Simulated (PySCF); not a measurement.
**[Tl(NCO)2]+: other spin states, a change of charge and excitations**

Aim: at the relaxed geometry of [Tl(NCO)2]+, try other spin states, a change of charge and excitations. The species was built from a template and needn't be a known compound.

Program: PySCF 2.14.0. Level of theory: PBE, Tl def2-SVP with ECP60, N def2-SVP, C def2-SVP, O def2-SVP; scalar-relativistic core potentials, no spin–orbit coupling. These are calculated values, not measurements.

3 further runs of the same task are left out: 2 for a known fault of the program, 1 that didn't finish.

## Step 1: Starting geometry

7 atoms, charge 1, spin multiplicity 1.

Bond lengths: Tl1–N2 2.040 Å, Tl1–N5 2.040 Å, N2–C3 1.252 Å, C3–O4 1.165 Å, N5–C6 1.252 Å, C6–O7 1.165 Å. Angles: N2–Tl1–N5 162.4°, Tl1–N2–C3 124.5°, N2–C3–O4 171.9°, Tl1–N5–C6 124.5°, N5–C6–O7 171.9°.

As a file:

```xyz
7
C2N2O2Tl
Tl    0.00000    0.00000    1.21912
N     2.01654    0.00000    1.53086
C     2.87506    0.00000    0.61916
O     3.78579    0.00000   -0.10758
N    -2.01654    0.00000    1.53086
C    -2.87506    0.00000    0.61916
O    -3.78579    0.00000   -0.10758
```

Formal oxidation states: Tl +3. An earlier session relaxed this geometry at PBE, Tl def2-SVP with ECP60, N def2-SVP, C def2-SVP, O def2-SVP (singlet, point group C2v).

Its energy there is -507.807583 Eh.

## Step 2: Multiplicity 3 at the relaxed geometry

run.py (the lines that set the calculation)

```python
mol = gto.M(atom='''
Tl     0.00000     0.00000     1.21912
N      2.01654     0.00000     1.53086
C      2.87506     0.00000     0.61916
O      3.78579     0.00000    -0.10758
N     -2.01654     0.00000     1.53086
C     -2.87506     0.00000     0.61916
O     -3.78579     0.00000    -0.10758''',
    basis={'Tl': 'def2-SVP', 'N': 'def2-SVP', 'C': 'def2-SVP', 'O': 'def2-SVP'},
    ecp={'Tl': 'def2-SVP'},
    charge=1, spin=2)
mf = dft.UKS(mol, xc='PBE')
mf.grids.atom_grid = (50, 194)
mf = mf.density_fit()  # fitting sets: Tl def2-universal-JKFIT, N def2-universal-JKFIT, C def2-universal-JKFIT, O def2-universal-JKFIT
mf.conv_tol = 1e-08; mf.max_cycle = 55
mf.kernel(dm0)  # dm0: free metal ions and neutral atoms
```

On the command line:

```
OMP_NUM_THREADS=2 python run.py
```

The log of the run:

```text
init E= -516.090804843139
cycle= 1 E= -497.053817912858  delta_E=   19  |g|= 3.39  |ddm|= 5.42
  HOMO = -0.371535466969  LUMO = -0.355884891816  gap/eV = 0.42587
cycle= 2 E= -402.844303219004  delta_E= 94.2  |g|= 8.72  |ddm|= 15.6
cycle= 3 E= -503.735402605424  delta_E= -101  |g|= 2.61  |ddm|= 14.1
cycle= 4 E= -507.443761291016  delta_E= -3.71  |g|= 0.66  |ddm|=  2.5
cycle= 5 E= -507.466365324735  delta_E= -0.0226  |g|= 0.806  |ddm|= 1.34
cycle= 6 E= -507.682555959361  delta_E= -0.216  |g|= 0.306  |ddm|= 0.684
cycle= 7 E= -507.716493761533  delta_E= -0.0339  |g|= 0.129  |ddm|= 0.282
cycle= 8 E= -507.724517797975  delta_E= -0.00802  |g|= 0.0294  |ddm|= 0.157
cycle= 9 E= -507.724943072217  delta_E= -0.000425  |g|= 0.0057  |ddm|= 0.037
cycle= 10 E= -507.724962156011  delta_E= -1.91e-05  |g|= 0.00275  |ddm|= 0.0107
cycle= 11 E= -507.724421101617  delta_E= 0.000541  |g|= 0.0258  |ddm|= 0.0391
cycle= 12 E= -507.72496811611  delta_E= -0.000547  |g|= 0.000727  |ddm|= 0.0365
cycle= 13 E= -507.724968558652  delta_E= -4.43e-07  |g|= 7.56e-05  |ddm|= 0.00158
cycle= 14 E= -507.724968563298  delta_E= -4.65e-09  |g|= 2.53e-05  |ddm|= 0.000192
Extra cycle  E= -507.724968520894  delta_E= 4.24e-08  |g|= 0.000229  |ddm|= 0.000343
converged SCF energy = -507.724968520894  <S^2> = 2.0072026  2S+1 = 3.0047979
```

Wall time 5.5 s (2 threads of Arm Neoverse V1, shared host).

It gives: E = -507.724969 Eh (+2.248 eV from the relaxed state), HOMO -10.16 eV, LUMO -12.38 eV (over both spins), ⟨S²⟩ = 2.007, Mulliken charge on Tl1 +0.73 e. An empty level of one spin lies below a filled level of the other.

## Step 3: One electron removed, multiplicity 2

Changes to run.py (the lines that set the calculation) since step 2:

```diff
@@ -10,3 +10,3 @@
     ecp={'Tl': 'def2-SVP'},
-    charge=1, spin=2)
+    charge=2, spin=1)
 mf = dft.UKS(mol, xc='PBE')
@@ -15,2 +15,2 @@
 mf.conv_tol = 1e-08; mf.max_cycle = 55
-mf.kernel(dm0)  # dm0: free metal ions and neutral atoms
+mf.kernel(dm0)  # dm0: the density of the relaxed state
```

On the command line:

```
OMP_NUM_THREADS=2 python run.py
```

The log of the run:

```text
init E= -507.810139357757
  HOMO = -0.463731885061  LUMO = -0.458209648067  gap/eV = 0.15027
cycle= 1 E= -507.216334348449  delta_E= 0.594  |g|= 0.225  |ddm|= 0.662
  HOMO = -0.731788797801  LUMO = -0.721827696769  gap/eV = 0.27106
cycle= 2 E= -507.157391839458  delta_E= 0.0589  |g|= 0.424  |ddm|= 0.593
  HOMO = -0.689517690463  LUMO = -0.676584366589  gap/eV = 0.35193
cycle= 3 E= -507.229991532889  delta_E= -0.0726  |g|= 0.161  |ddm|= 0.475
  HOMO = -0.689161817461  LUMO = -0.666404060897  gap/eV = 0.61927
cycle= 4 E= -507.158295239083  delta_E= 0.0717  |g|= 0.318  |ddm|= 0.549
  HOMO = -0.683620751615  LUMO = -0.669278596063  gap/eV = 0.39027
cycle= 5 E= -507.219237764046  delta_E= -0.0609  |g|= 0.18  |ddm|= 0.634
  HOMO = -0.681624387409  LUMO = -0.668739550477  gap/eV = 0.35061
cycle= 6 E= -507.242531239247  delta_E= -0.0233  |g|= 0.0313  |ddm|= 0.195
  HOMO = -0.680809607728  LUMO = -0.667954335014  gap/eV = 0.34981
cycle= 7 E= -507.242011215618  delta_E= 0.00052  |g|= 0.0403  |ddm|= 0.0349
  HOMO = -0.680516342309  LUMO = -0.667634441466  gap/eV = 0.35053
cycle= 8 E= -507.242623011636  delta_E= -0.000612  |g|= 0.0291  |ddm|= 0.025
  HOMO = -0.680455959419  LUMO = -0.667569588477  gap/eV = 0.35066
cycle= 9 E= -507.242852114578  delta_E= -0.000229  |g|= 0.0233  |ddm|= 0.0107
  HOMO = -0.680435413399  LUMO = -0.667562539475  gap/eV = 0.35029
cycle= 10 E= -507.243112735164  delta_E= -0.000261  |g|= 0.0136  |ddm|= 0.0129
  HOMO = -0.680418745071  LUMO = -0.667557710728  gap/eV = 0.34997
cycle= 11 E= -507.243252331386  delta_E= -0.00014  |g|= 0.00239  |ddm|= 0.0214
  HOMO = -0.68039692609  LUMO = -0.667534815349  gap/eV = 0.35000
cycle= 12 E= -507.243239230717  delta_E= 1.31e-05  |g|= 0.00469  |ddm|= 0.00991
  HOMO = -0.680405450908  LUMO = -0.667544792972  gap/eV = 0.34996
cycle= 13 E= -507.243257499492  delta_E= -1.83e-05  |g|= 0.000357  |ddm|= 0.00618
  HOMO = -0.68044870423  LUMO = -0.667590267823  gap/eV = 0.34990
cycle= 14 E= -507.243257588008  delta_E= -8.85e-08  |g|= 0.00016  |ddm|= 0.000425
  HOMO = -0.680442102871  LUMO = -0.667583126055  gap/eV = 0.34991
cycle= 15 E= -507.243257607039  delta_E= -1.9e-08  |g|= 2.51e-05  |ddm|= 0.000195
  HOMO = -0.680445474784  LUMO = -0.66758669893  gap/eV = 0.34991
cycle= 16 E= -507.243257607402  delta_E= -3.63e-10  |g|= 1.55e-05  |ddm|= 5.7e-05
  HOMO = -0.680443500491  LUMO = -0.66758459169  gap/eV = 0.34991
Extra cycle  E= -507.243257528061  delta_E= 7.93e-08  |g|= 0.000321  |ddm|= 0.000439
converged SCF energy = -507.243257528061  <S^2> = 0.75637131  2S+1 = 2.0063612
```

Wall time 5.7 s (2 threads of Arm Neoverse V1, shared host).

It gives: E = -507.243258 Eh (+15.356 eV from the relaxed state), HOMO -18.52 eV, LUMO -18.17 eV (over both spins), ⟨S²⟩ = 0.756, Mulliken charge on Tl1 +1.13 e. 

## Step 4: One electron added, multiplicity 2

Changes to run.py (the lines that set the calculation) since step 3:

```diff
@@ -10,3 +10,3 @@
     ecp={'Tl': 'def2-SVP'},
-    charge=2, spin=1)
+    charge=0, spin=1)
 mf = dft.UKS(mol, xc='PBE')
```

On the command line:

```
OMP_NUM_THREADS=2 python run.py
```

The log of the run:

```text
init E= -507.809979621766
  HOMO = -0.379117523316  LUMO = -0.374138247184  gap/eV = 0.13549
cycle= 1 E= -508.052660951375  delta_E= -0.243  |g|= 0.207  |ddm|= 1.43
  HOMO = -0.117238808698  LUMO = -0.101095857024  gap/eV = 0.43927
cycle= 2 E= -507.949241766458  delta_E= 0.103  |g|= 0.517  |ddm|= 0.938
  HOMO = -0.150817754004  LUMO = -0.133338362354  gap/eV = 0.47564
cycle= 3 E= -508.066015139677  delta_E= -0.117  |g|= 0.169  |ddm|= 0.555
  HOMO = -0.163688672907  LUMO = -0.145703452638  gap/eV = 0.48940
cycle= 4 E= -508.077941694035  delta_E= -0.0119  |g|= 0.0333  |ddm|= 0.175
  HOMO = -0.165255816485  LUMO = -0.146942587844  gap/eV = 0.49833
cycle= 5 E= -508.078317324611  delta_E= -0.000376  |g|= 0.0141  |ddm|= 0.0333
  HOMO = -0.16576727925  LUMO = -0.147088171726  gap/eV = 0.50828
cycle= 6 E= -508.078399361474  delta_E= -8.2e-05  |g|= 0.00166  |ddm|= 0.0126
  HOMO = -0.165755937814  LUMO = -0.146958859571  gap/eV = 0.51149
cycle= 7 E= -508.078401017801  delta_E= -1.66e-06  |g|= 0.000446  |ddm|= 0.0038
  HOMO = -0.165757721678  LUMO = -0.146934086512  gap/eV = 0.51222
cycle= 8 E= -508.078401159025  delta_E= -1.41e-07  |g|= 0.000147  |ddm|= 0.00119
  HOMO = -0.165757468699  LUMO = -0.146926521831  gap/eV = 0.51242
cycle= 9 E= -508.07840115723  delta_E= 1.8e-09  |g|= 0.000185  |ddm|= 0.000348
  HOMO = -0.165758368744  LUMO = -0.146926489359  gap/eV = 0.51244
cycle= 10 E= -508.078401171703  delta_E= -1.45e-08  |g|= 4.6e-05  |ddm|= 0.000168
  HOMO = -0.165759660095  LUMO = -0.146927470075  gap/eV = 0.51245
cycle= 11 E= -508.078401172559  delta_E= -8.55e-10  |g|= 1.91e-05  |ddm|= 7.56e-05
  HOMO = -0.165758220417  LUMO = -0.146926342312  gap/eV = 0.51244
Extra cycle  E= -508.078401171705  delta_E= 8.54e-10  |g|= 4.52e-05  |ddm|= 8.96e-05
converged SCF energy = -508.078401171705  <S^2> = 0.75130664  2S+1 = 2.0013062
```

Run time: 4.1 s. Hardware: 2 threads of Arm Neoverse V1, shared host.

Read off: E = -508.078401 Eh (-7.369 eV from the relaxed state), HOMO -4.51 eV, LUMO -4.00 eV (over both spins), ⟨S²⟩ = 0.751, Mulliken charge on Tl1 +0.51 e. 

## Step 5: Singlet excitations, Tamm-Dancoff PBE0

Changes to run.py (the lines that set the calculation) since step 4:

```diff
@@ -10,4 +10,4 @@
     ecp={'Tl': 'def2-SVP'},
-    charge=0, spin=1)
-mf = dft.UKS(mol, xc='PBE')
+    charge=1, spin=0)
+mf = dft.RKS(mol, xc='PBE0')
 mf.grids.atom_grid = (50, 194)
```

On the command line:

```
OMP_NUM_THREADS=2 python run.py
```

The log of the run:

```text
init E= -507.730277181736
  HOMO = -0.513595128615547  LUMO = -0.347504867933623  gap/eV = 4.51955
cycle= 1 E= -507.735755339992  delta_E= -0.00548  |g|= 0.0836  |ddm|= 0.35
  HOMO = -0.511430958959521  LUMO = -0.352981101238125  gap/eV = 4.31164
cycle= 2 E= -507.731749661814  delta_E= 0.00401  |g|= 0.167  |ddm|= 0.167
  HOMO = -0.513826786367219  LUMO = -0.350537883799674  gap/eV = 4.44332
cycle= 3 E= -507.737008786359  delta_E= -0.00526  |g|= 0.0249  |ddm|= 0.118
  HOMO = -0.514274967815817  LUMO = -0.350917346322309  gap/eV = 4.44519
cycle= 4 E= -507.737134457049  delta_E= -0.000126  |g|= 0.00768  |ddm|= 0.0238
  HOMO = -0.513578558533116  LUMO = -0.350159996295218  gap/eV = 4.44685
cycle= 5 E= -507.73714780253  delta_E= -1.33e-05  |g|= 0.00106  |ddm|= 0.00609
  HOMO = -0.513691533732656  LUMO = -0.350202660718658  gap/eV = 4.44876
cycle= 6 E= -507.737148035687  delta_E= -2.33e-07  |g|= 0.000449  |ddm|= 0.00184
  HOMO = -0.513674572157643  LUMO = -0.3502225926443  gap/eV = 4.44775
cycle= 7 E= -507.737148093616  delta_E= -5.79e-08  |g|= 8.27e-05  |ddm|= 0.000636
  HOMO = -0.51367271112331  LUMO = -0.350220221653164  gap/eV = 4.44777
cycle= 8 E= -507.737148095352  delta_E= -1.74e-09  |g|= 1.28e-05  |ddm|= 0.000122
  HOMO = -0.513671914413523  LUMO = -0.350221750326291  gap/eV = 4.44771
Extra cycle  E= -507.73714809537  delta_E= -1.74e-11  |g|= 1.36e-05  |ddm|= 3.81e-05
converged SCF energy = -507.73714809537
```

Wall time 43 s (2 threads of Arm Neoverse V1, shared host).

Read off: E = -507.737148 Eh, HOMO -13.98 eV, LUMO -9.53 eV, Mulliken charge on Tl1 +1.04 e. 

Singlet excitations:

```tsv
state	energy (eV)	oscillator strength
1	2.96	0.0000
2	3.40	0.0028
3	4.29	0.3620
4	4.78	0.0016
5	5.88	0.0000
6	5.95	0.0000
7	6.13	0.3351
8	6.29	0.0004
```

## Step 6: The states side by side

| state | energy from the relaxed state (eV) | ⟨S²⟩ | time |
| --- | --- | --- | --- |
| charge +1, singlet, vacuum (relaxed) | 0 | 0.00 |  |
| charge 0, doublet, vacuum | -7.37 | 0.75 | 4.1 s |
| charge +1, triplet, vacuum | 2.25 | 2.01 | 5.5 s |
| charge +2, doublet, vacuum | 15.36 | 0.76 | 5.7 s |

An electron taken off or put on is at rest in vacuum. 

In the excitation run (PBE0), the lowest singlet lies at 2.96 eV (gaps between orbitals at other levels can't be set against it), and the brightest of the eight at 4.29 eV (f = 0.362); spin–orbit coupling would mix in triplets. Removing an electron vertically costs 15.36 eV (doublet), against −HOMO = 12.54 eV. Adding an electron vertically releases 7.37 eV (doublet). The triplet lies 2.25 eV above at this geometry. These are double-zeta-type bases without diffuse functions. Spin–orbit coupling is left out.
